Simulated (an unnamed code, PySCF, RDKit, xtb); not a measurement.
# C3H7ClMgO: which of the isomers drawn lies lowest?

Which of a sample of isomers of C3H7ClMgO is the most stable in the gas at 298.15 K, and what are its properties? The sample is small against all isomers, and the most stable one of this formula need not be in it. One structure proposed beforehand is put among the starts (marked given), to see whether the search confirms or beats it.

Plan: many cheap relaxations first (GFN2-xTB), then density-functional screening, relaxation at PBE0-D4/def2-SVP, vibrations (at GFN2-xTB) and a final energy. The numbers are computed, not measured.

1 further run of the same task is left out (it didn't finish).

## Step 1: Drawing up candidates

Isomers were drawn by moving bonds and hydrogen atoms under normal valences; this is a sample, not all of them. O–O, O–halogen and N–halogen bonds and N–N–N chains are not drawn. That gives 1 candidate.

```tsv
label	SMILES	spin
c711	CC(C)[O][Mg][Cl]	singlet
```

Candidates are built by distance geometry, with a force field where one applies, in up to four conformers (letters a to d). 6 more come from a given structure, shaken or with two atoms exchanged.

## Step 2: Cheap relaxation of all starts

All 8 starts are relaxed the same way. One of them, c009 (given structure shaken), in full:

File start.xyz:

```xyz
13
c009
C     -0.799006    -0.422619     0.811962
C     -0.005267     0.395467     0.291026
C      0.889785    -1.865809    -0.437469
Cl    -1.993939     3.824355    -1.427962
Mg    -0.713253     2.197638    -1.686435
O      0.078586     0.569626    -1.479643
H     -0.676039    -0.445761     1.989799
H     -1.471700    -0.656390     0.429649
H     -1.770121     0.509533     0.484094
H      1.017395     0.744661     0.379894
H      1.352053    -1.517558    -0.140127
H      1.119376    -1.690707     0.713239
H      2.434747    -1.011441    -0.429668
```

Started as:

```console
$ xtb start.xyz --gfn 2 --opt --uhf 2
```

Standard output, cut to the lines that bear on the results:

```text
* xtb version 6.7.1
[...]
          :  # basis functions                  43          :
[...]
          :  # electrons                        34          :
[...]
          :  Hamiltonian                  GFN2-xTB          :
[...]
          :  net charge                          0          :
          :  unpaired electrons                  2          :
[...]
   *** convergence criteria satisfied after 30 iterations ***
[...]
   *** GEOMETRY OPTIMIZATION CONVERGED AFTER 63 ITERATIONS ***
[...]
   *** convergence criteria satisfied after 3 iterations ***
[...]
         ::                     SUMMARY                     ::
         :::::::::::::::::::::::::::::::::::::::::::::::::::::
         :: total energy             -19.136022460638 Eh    ::
         :: gradient norm              0.000571614494 Eh/a0 ::
         :: HOMO-LUMO gap              7.432520886323 eV    ::
         ::.................................................::
         :: SCC energy               -19.293445437078 Eh    ::
         :: -> isotropic ES            0.066892653134 Eh    ::
         :: -> anisotropic ES          0.001294346716 Eh    ::
         :: -> anisotropic XC          0.002221776573 Eh    ::
         :: -> dispersion             -0.008471861035 Eh    ::
         :: repulsion energy           0.157422976440 Eh    ::
         :: add. restraining           0.000000000000 Eh    ::
         :: total charge               0.000000000015 e     ::
         :::::::::::::::::::::::::::::::::::::::::::::::::::::
[...]
        18        1.0000           -0.3027880              -8.2393 (HOMO)
        19                         -0.0296479              -0.8068 (LUMO)
[...]
          | TOTAL ENERGY              -19.136022460638 Eh   |
          | GRADIENT NORM               0.000571614494 Eh/α |
          | HOMO-LUMO GAP               7.432520886323 eV   |
           -------------------------------------------------
[...]
```

## Step 3: What the search left

8 of the 8 relaxations converged; 4 ended on a minimum already found. 4 distinct structures remain:

```tsv
label	start	SMILES after	spin	energy (kcal/mol)	note
c711a	given	CC(C)[O][Mg][Cl]	singlet	0.0	
c190	altered	[CH3][C]1[CH][Cl][MgH][O]1.[H][H] ‡	singlet	32.3	loosely bound
c009	altered	CC(C)[O][Mg][Cl]	triplet	59.6	
c674	altered	[CH3][CH][O]1[CH]2[Cl][MgH2]21 ‡	triplet	116.7
```

‡ marks the bonded skeleton alone, with all bonds drawn single: no Lewis structure was assigned that passes a check against the bond lengths.

GFN2-xTB has no spin polarisation, so it can't rank spin states and is rough for open shells.

## Step 4: Second filter: single points

A choice of the minima (the low ones first, few conformers of a pattern, up to a cap) and the lowest that fell apart get a single point at r2SCAN-D4/def2-SVP on the tight-binding geometry, and one at HF/STO-3G for comparison. The first, c711a:

File input.yaml:

```yaml
basis:
  gaussian:
    orbitals: def2-SVP
crystal:
  periodic: [false, false, false]
  atoms:
    - {symbol: C, position_ang: [-0.627079, -0.092981, 1.250752]}
    - {symbol: C, position_ang: [0.658091, 0.075483, 0.440192]}
    - {symbol: C, position_ang: [0.756231, -1.007943, -0.633855]}
    - {symbol: Cl, position_ang: [-2.155233, 1.792016, -2.399209]}
    - {symbol: Mg, position_ang: [-0.370807, 2.029558, -1.258413]}
    - {symbol: O, position_ang: [0.731964, 1.334251, -0.117050]}
    - {symbol: H, position_ang: [-0.657453, -1.061186, 1.744737]}
    - {symbol: H, position_ang: [-1.480043, -0.001548, 0.569986]}
    - {symbol: H, position_ang: [-0.688959, 0.693260, 2.001650]}
    - {symbol: H, position_ang: [1.525612, -0.016538, 1.121468]}
    - {symbol: H, position_ang: [-0.107881, -0.914356, -1.300115]}
    - {symbol: H, position_ang: [0.769502, -2.001356, -0.191826]}
    - {symbol: H, position_ang: [1.666455, -0.862961, -1.213617]}
hamiltonian:
  xc: {name: r2SCAN}
  dispersion: d4
scf:
  lower_state_search: off
output: {orbitals: {seedname: orbitals}}
```

Started as:

```console
$ dft run input.yaml --threads 2 --pin off --max-ram 6090MiB --events-out events.jsonl --progress --plain --runs-dir runs
```

Standard output, cut to the lines that bear on the results:

```text
Warning: RAYON_NUM_THREADS=2 ignored (pool sized by the plan → 2); use --threads N
Functional definition: r2SCAN
  name "r2SCAN"
[...]
1397 factors; their error is unknown
[...]
mean field -23228.01646177 eV, -853.6138604550 hartree, gradient 4.5e-6 eV, S^2 0.000000; 0 other end points of the search recorded, 0 dependent functions left out
reference -23228.01647785 eV, -853.6138610460 hartree; 31, 31 occupied and 96, 96 virtual orbitals, 1397 factors
Total energy: -23228.09188674 eV, -853.6166322716 hartree
Checks for a lower state left out: stability, starts, cluster_reference, orbital_swaps, neighbouring_geometries, increment
```

Wall time 2.9 s (2 threads of Intel Xeon Platinum 8375C at 2.90GHz (Ice Lake), shared host); peak memory 0.18 GiB.

Relative energies in kcal/mol, each column from its lowest structure that stays in one piece:

```tsv
label	SMILES	spin	GFN2-xTB	HF/STO-3G	r2SCAN-D4/def2-SVP
c711a	CC(C)[O][Mg][Cl]	singlet	0.0	0.0	0.0
c009	CC(C)[O][Mg][Cl]	triplet	59.6	85.7	61.6
c190	[CH3][C]1[CH][Cl][MgH][O]1.[H][H] ‡	singlet	32.3	121.3	78.3
c190t	[CH3][C]1[CH][Cl][MgH][O]1.[H][H] ‡	triplet	–	–	174.9
c674	[CH3][CH][O]1[CH]2[Cl][MgH2]21 ‡	triplet	116.7	202.0	177.5
```

‡ marks the bonded skeleton alone, with all bonds drawn single: no Lewis structure was assigned that passes a check against the bond lengths.

## Step 5: Third filter: density-functional geometries

3 candidates are relaxed at PBE0-D4/def2-SVP (chosen among the lowest in one piece, with other spins of them). The first, c711a:

input.yaml, as its differences from that of step 4:

```diff
@@ -19,7 +19,8 @@
     - {symbol: H, position_ang: [1.666455, -0.862961, -1.213617]}
-hamiltonian:
-  xc: {name: r2SCAN}
-  dispersion: d4
 scf:
   lower_state_search: off
-output: {orbitals: {seedname: orbitals}}
+relax:
+  f_tol: 0.006
+hamiltonian:
+  xc: {name: PBE0}
+  dispersion: d4
```

Started as:

```console
$ dft run input.yaml --threads 2 --pin off --max-ram 6090MiB --events-out events.jsonl --progress --plain --runs-dir runs
```

Standard output, cut to the lines that bear on the results:

```text
Warning: RAYON_NUM_THREADS=2 ignored (pool sized by the plan → 2); use --threads N
[...]
Functional definition: PBE0
  name "PBE0"
[...]
1342 factors; integrals over basis functions are off by at most 2.3e-4 eV
[...]
mean field -23219.43364667 eV, -853.2984478176 hartree, gradient 1.5e-6 eV, S^2 0.000000; 0 other end points of the search recorded, 0 dependent functions left out
[...]
Atom 9 at     1.382050     0.416893     0.805847 Å, force     0.001894     0.000917     0.000669 eV/Å
Atom 10 at    -0.041259    -1.648410    -0.955674 Å, force    -0.001115    -0.001210    -0.000302 eV/Å
Atom 11 at     1.303687    -1.980172     0.170526 Å, force     0.000332    -0.001113     0.000383 eV/Å
Atom 12 at     1.572613    -0.951627    -1.261351 Å, force     0.000294     0.001316    -0.000031 eV/Å
Dipole moment:     0.137908    -0.229045     0.210608 e Å
Checks for a lower state left out: stability, starts, cluster_reference, orbital_swaps, neighbouring_geometries, increment
```

Wall time 79 s (2 threads of Intel Xeon Platinum 8375C at 2.90GHz (Ice Lake), shared host); peak memory 0.3 GiB.

Energy change by step (eV): 0.0000, -0.1806, -0.2695, -0.3136, -0.3541, -0.3812, -0.4006, -0.4277, -0.4449, -0.4518, -0.4596, -0.4723, -0.4779, -0.4805, -0.4811, -0.4813, -0.4814, -0.4814.

After the run. Bond lengths: C1–C2 1.523 Å, C2–C3 1.523 Å, Cl4–Mg5 2.197 Å, C2–O6 1.384 Å, Mg5–O6 1.763 Å, C1–H7 1.101 Å, C1–H8 1.103 Å, C1–H9 1.101 Å, C2–H10 1.111 Å, C3–H11 1.103 Å, C3–H12 1.101 Å, C3–H13 1.101 Å. Some angles: C1–C2–C3 111.6°, C1–C2–O6 110.6°, C3–C2–O6 110.6°, Cl4–Mg5–O6 179.1°, C2–O6–Mg5 175.0°, C1–C2–H10 107.5°, C3–C2–H10 107.5°, O6–C2–H10 108.8°, C2–C1–H7 111.6°, C2–C1–H8 110.2°.

## Step 6: After refinement

```tsv
label	spin	r2SCAN-D4/def2-SVP (kcal/mol)	PBE0-D4/def2-SVP, relaxed (kcal/mol)	time	note
c711a	singlet	0.0	0.0	79 s	
c009	triplet	61.6	71.9	1.8 min	
c190	singlet	78.3	77.0	72 s	fell apart ([CH3][C]1[CH][Cl][MgH][O]1.[H][H] ‡)
```

‡ marks the bonded skeleton alone, with all bonds drawn single: no Lewis structure was assigned that passes a check against the bond lengths.

c711a: Bond lengths: C1–C2 1.523 Å, C2–C3 1.523 Å, Cl4–Mg5 2.197 Å, C2–O6 1.384 Å, Mg5–O6 1.763 Å, C1–H7 1.101 Å, C1–H8 1.103 Å, C1–H9 1.101 Å, C2–H10 1.111 Å, C3–H11 1.103 Å, C3–H12 1.101 Å, C3–H13 1.101 Å. Some angles: C1–C2–C3 111.6°, C1–C2–O6 110.6°, C3–C2–O6 110.6°, Cl4–Mg5–O6 179.1°, C2–O6–Mg5 175.0°, C1–C2–H10 107.5°, C3–C2–H10 107.5°, O6–C2–H10 108.8°, C2–C1–H7 111.6°, C2–C1–H8 110.2°.

c009: Bond lengths: C1–C2 1.516 Å, C2–C3 1.538 Å, Cl4–Mg5 2.325 Å, C2–O6 1.380 Å, Mg5–O6 1.999 Å, C1–H7 1.100 Å, C1–H8 1.101 Å, C1–H9 1.099 Å, C2–H10 1.107 Å, C3–H11 1.098 Å, C3–H12 1.100 Å, C3–H13 1.100 Å. Some angles: C1–C2–C3 112.7°, C1–C2–O6 112.7°, C3–C2–O6 105.4°, Cl4–Mg5–O6 75.9°, C2–O6–Mg5 160.8°, C1–C2–H10 110.3°, C3–C2–H10 107.2°, O6–C2–H10 108.4°, C2–C1–H7 110.6°, C2–C1–H8 110.7°.

c190: Bond lengths: C1–C2 1.499 Å, C2–C3 1.357 Å, C3–Cl4 1.769 Å, Cl4–Mg5 2.565 Å, C2–O6 1.304 Å, Mg5–O6 1.898 Å, C1–H7 1.101 Å, C1–H8 1.101 Å, C1–H9 1.098 Å, C3–H10 1.086 Å, Mg5–H12 1.693 Å, H11–H13 0.763 Å. Some angles: C1–C2–C3 119.6°, C1–C2–O6 116.7°, C3–C2–O6 123.7°, C2–C3–Cl4 118.0°, C3–Cl4–Mg5 92.1°, Cl4–Mg5–O6 81.3°, C2–O6–Mg5 124.7°, C2–C1–H7 109.1°, C2–C1–H8 109.4°, C2–C1–H9 112.7°.

## Step 7: Harmonic analysis of the finalists

The lowest few in one piece go on as finalists (c190 drops out). In this search the thermal terms come from GFN2-xTB at its own nearest minimum. The first, c711a:

File start.xyz:

```xyz
13
c711a
C     -0.534858    -0.300254     1.425085
C      0.460952     0.029158     0.320525
C      0.849001    -1.211336    -0.473708
Cl    -1.732711     3.599865    -2.990324
Mg    -0.808405     2.150443    -1.621706
O     -0.047139     1.005652    -0.518403
H     -0.126588    -1.038542     2.132990
H     -1.460588    -0.713984     0.991785
H     -0.796353     0.608012     1.989110
H      1.382050     0.416893     0.805847
H     -0.041259    -1.648410    -0.955674
H      1.303687    -1.980172     0.170526
H      1.572613    -0.951627    -1.261351
```

Started as:

```console
$ xtb start.xyz --gfn 2 --ohess tight
```

Standard output, cut to the lines that bear on the results:

```text
[...]
         ::                     SUMMARY                     ::
         :::::::::::::::::::::::::::::::::::::::::::::::::::::
         :: total energy             -19.231051510090 Eh    ::
         :: gradient norm              0.000132720921 Eh/a0 ::
         :: HOMO-LUMO gap              2.205621147661 eV    ::
         ::.................................................::
         :: SCC energy               -19.395549312652 Eh    ::
         :: -> isotropic ES            0.103265455805 Eh    ::
         :: -> anisotropic ES          0.005245361985 Eh    ::
         :: -> anisotropic XC          0.003947419711 Eh    ::
         :: -> dispersion             -0.007979622056 Eh    ::
         :: repulsion energy           0.164497802563 Eh    ::
         :: add. restraining           0.000000000000 Eh    ::
         :: total charge               0.000000000000 e     ::
         :::::::::::::::::::::::::::::::::::::::::::::::::::::
[...]
          | TOTAL ENERGY              -19.231051510663 Eh   |
          | TOTAL ENTHALPY            -19.125373729024 Eh   |
          | TOTAL FREE ENERGY         -19.169388367622 Eh   |
          | GRADIENT NORM               0.000133158826 Eh/α |
[...]
```

## Step 8: Thermal terms of the finalists

As xtb prints them, at 298.15 K, with its own treatment of low modes:

```tsv
label	SMILES	spin	lowest mode (cm⁻¹)	zero-point (kcal/mol)	G − E (kcal/mol)
c711a	CC(C)[O][Mg][Cl]	singlet	33	60.3	38.7
c009	CC(C)[O][Mg][Cl]	triplet	39	59.9	38.2
```

## Step 9: Energies at the top level

Single points at CCSD(T)/def2-SVP + MP2/def2-TZVPP - MP2/def2-SVP on the refined geometries decide the order.

c711a, CCSD(T)/def2-SVP:

File input.yaml:

```yaml
crystal:
  periodic: [false, false, false]
  atoms:
    - symbol: C
      position_ang: [-0.534858, -0.300254, 1.425085]
    - symbol: C
      position_ang: [0.460952, 0.029158, 0.320525]
    - symbol: C
      position_ang: [0.849001, -1.211336, -0.473708]
    - symbol: Cl
      position_ang: [-1.732711, 3.599865, -2.990324]
    - symbol: Mg
      position_ang: [-0.808405, 2.150443, -1.621706]
    - symbol: O
      position_ang: [-0.047139, 1.005652, -0.518403]
    - symbol: H
      position_ang: [-0.126588, -1.038542, 2.132990]
    - symbol: H
      position_ang: [-1.460588, -0.713984, 0.991785]
    - symbol: H
      position_ang: [-0.796353, 0.608012, 1.989110]
    - symbol: H
      position_ang: [1.382050, 0.416893, 0.805847]
    - symbol: H
      position_ang: [-0.041259, -1.648410, -0.955674]
    - symbol: H
      position_ang: [1.303687, -1.980172, 0.170526]
    - symbol: H
      position_ang: [1.572613, -0.951627, -1.261351]
basis:
  gaussian:
    orbitals: def2-SVP
total_charge: 0
correlation:
  method: ccsd_t
  frozen_orbitals: {Cl: 5, H: 0, O: 1, Mg: 1, C: 1}
```

Started as:

```console
$ dft run input.yaml --threads 2 --pin off --max-ram 6090MiB --events-out events.jsonl --progress --plain --runs-dir runs
```

Standard output, cut to the lines that bear on the results:

```text
Warning: RAYON_NUM_THREADS=2 ignored (pool sized by the plan → 2); use --threads N
Functional definition: HF
  name "HF"
[...]
1240 factors; integrals over basis functions are off by at most 1.1e-3 eV
[...]
mean field -23168.43343952 eV, -851.4242247742 hartree, gradient 2.8e-6 eV, S^2 0.000000; 0 other end points of the search recorded, 0 dependent functions left out
10 core orbitals not correlated: weight in the atoms' cores, before any rotation towards them, 1.000 or more for the frozen orbitals, at most 0.000 for the correlated occupied ones
reference -23168.43343952 eV, -851.4242247742 hartree; 21, 21 occupied and 96, 96 virtual orbitals, 1240 factors
second order -21.26104770 eV of doubles, -0.00000000 eV of singles
cycle   1  -22.16928300 eV  change   -9.1e-1 eV  update   1.0e-1
[...]
cycle   9  -22.80972906 eV  change   -1.7e-5 eV  update   2.4e-5
perturbative correction -0.59158203 eV, -0.0217402385 hartree
Total energy: -23191.83475060 eV, -852.2842070945 hartree
```

It took 25 s on 2 threads of Intel Xeon Platinum 8375C at 2.90GHz (Ice Lake), shared host; peak memory 0.9 GiB.

## Step 10: c711a at MP2/def2-TZVPP

File input.yaml:

```yaml
basis:
  gaussian:
    orbitals: def2-TZVPP
crystal:
  periodic: [false, false, false]
  atoms:
    - {symbol: C, position_ang: [-0.534858, -0.300254, 1.425085]}
    - {symbol: C, position_ang: [0.460952, 0.029158, 0.320525]}
    - {symbol: C, position_ang: [0.849001, -1.211336, -0.473708]}
    - {symbol: Cl, position_ang: [-1.732711, 3.599865, -2.990324]}
    - {symbol: Mg, position_ang: [-0.808405, 2.150443, -1.621706]}
    - {symbol: O, position_ang: [-0.047139, 1.005652, -0.518403]}
    - {symbol: H, position_ang: [-0.126588, -1.038542, 2.132990]}
    - {symbol: H, position_ang: [-1.460588, -0.713984, 0.991785]}
    - {symbol: H, position_ang: [-0.796353, 0.608012, 1.989110]}
    - {symbol: H, position_ang: [1.382050, 0.416893, 0.805847]}
    - {symbol: H, position_ang: [-0.041259, -1.648410, -0.955674]}
    - {symbol: H, position_ang: [1.303687, -1.980172, 0.170526]}
    - {symbol: H, position_ang: [1.572613, -0.951627, -1.261351]}
total_charge: 0
correlation:
  method: mp2
  frozen_orbitals: {Cl: 5, H: 0, O: 1, Mg: 1, C: 1}
```

Started as:

```console
$ dft run input.yaml --threads 2 --pin off --max-ram 6090MiB --events-out events.jsonl --progress --plain --runs-dir runs
```

Standard output, cut to the lines that bear on the results:

```text
Warning: RAYON_NUM_THREADS=2 ignored (pool sized by the plan → 2); use --threads N
[... 2 set-up lines as earlier in the session ...]
[...]
1830 factors; integrals over basis functions are off by at most 9.0e-4 eV
[...]
mean field -23180.45599125 eV, -851.8660454012 hartree, gradient 2.4e-6 eV, S^2 0.000000; 0 other end points of the search recorded, 0 dependent functions left out
10 core orbitals not correlated: weight in the atoms' cores, before any rotation towards them, 1.000 or more for the frozen orbitals, at most 0.000 for the correlated occupied ones
reference -23180.45599125 eV, -851.8660454012 hartree; 21, 21 occupied and 265, 265 virtual orbitals, 1830 factors
second order -31.21119774 eV of doubles, -0.00000000 eV of singles
Total energy: -23211.66718900 eV, -853.0130357625 hartree
```

Run time: 9.6 s. Hardware: 2 threads of Intel Xeon Platinum 8375C at 2.90GHz (Ice Lake), shared host; peak memory 0.86 GiB.

## Step 11: c009 at CCSD(T)/def2-SVP

File input.yaml:

```yaml
crystal:
  periodic: [false, false, false]
  atoms:
    - symbol: C
      position_ang: [-1.113509, -0.204015, 0.688770]
    - symbol: C
      position_ang: [0.251871, 0.178492, 0.151960]
    - symbol: C
      position_ang: [1.180347, -1.034766, -0.027247]
    - symbol: Cl
      position_ang: [-1.172392, 3.047085, -0.733727]
    - symbol: Mg
      position_ang: [-0.466652, 1.884873, -2.620082]
    - symbol: O
      position_ang: [0.186398, 0.776105, -1.090518]
    - symbol: H
      position_ang: [-1.023430, -0.666311, 1.683193]
    - symbol: H
      position_ang: [-1.610409, -0.918543, 0.014099]
    - symbol: H
      position_ang: [-1.739445, 0.696086, 0.770037]
    - symbol: H
      position_ang: [0.755814, 0.876284, 0.848500]
    - symbol: H
      position_ang: [2.161461, -0.723628, -0.411050]
    - symbol: H
      position_ang: [1.317053, -1.521422, 0.949592]
    - symbol: H
      position_ang: [0.735510, -1.759244, -0.725170]
basis:
  gaussian:
    orbitals: def2-SVP
magnetization:
  spin_polarized: true
  initial_magnetization: 2
correlation:
  method: ccsd_t
  frozen_orbitals: {Cl: 5, H: 0, O: 1, Mg: 1, C: 1}
scf:
  omitted_lower_state_checks: [cluster_reference]
```

Started as:

```console
$ dft run input.yaml --threads 2 --pin off --max-ram 6090MiB --events-out events.jsonl --progress --plain --runs-dir runs
```

Standard output, cut to the lines that bear on the results:

```text
Warning: RAYON_NUM_THREADS=2 ignored (pool sized by the plan → 2); use --threads N
[... 2 set-up lines as earlier in the session ...]
[...]
1244 factors; integrals over basis functions are off by at most 1.1e-3 eV
[...]
mean field -23165.82394692 eV, -851.3283276897 hartree, gradient 1.5e-6 eV, S^2 2.010886; 4 other end points of the search recorded, 0 dependent functions left out
10 core orbitals not correlated: weight in the atoms' cores, before any rotation towards them, 1.000 or more for the frozen orbitals, at most 0.000 for the correlated occupied ones
reference -23165.82394692 eV, -851.3283276897 hartree; 22, 20 occupied and 95, 97 virtual orbitals, 1244 factors
second order -19.95178544 eV of doubles, -0.00000000 eV of singles
cycle   1  -21.17342164 eV  change    -1.2e0 eV  update   1.1e-1
[...]
cycle  19  -21.91653268 eV  change    2.4e-5 eV  update   1.8e-5
perturbative correction -0.60903365 eV, -0.0223815739 hartree
Total energy: -23188.34951325 eV, -852.1561269840 hartree
Checks for a lower state left out: cluster_reference
```

It took 2.5 min on 2 threads of Intel Xeon Platinum 8375C at 2.90GHz (Ice Lake), shared host; peak memory 2.2 GiB.

(Continued in part 2 of 2.)
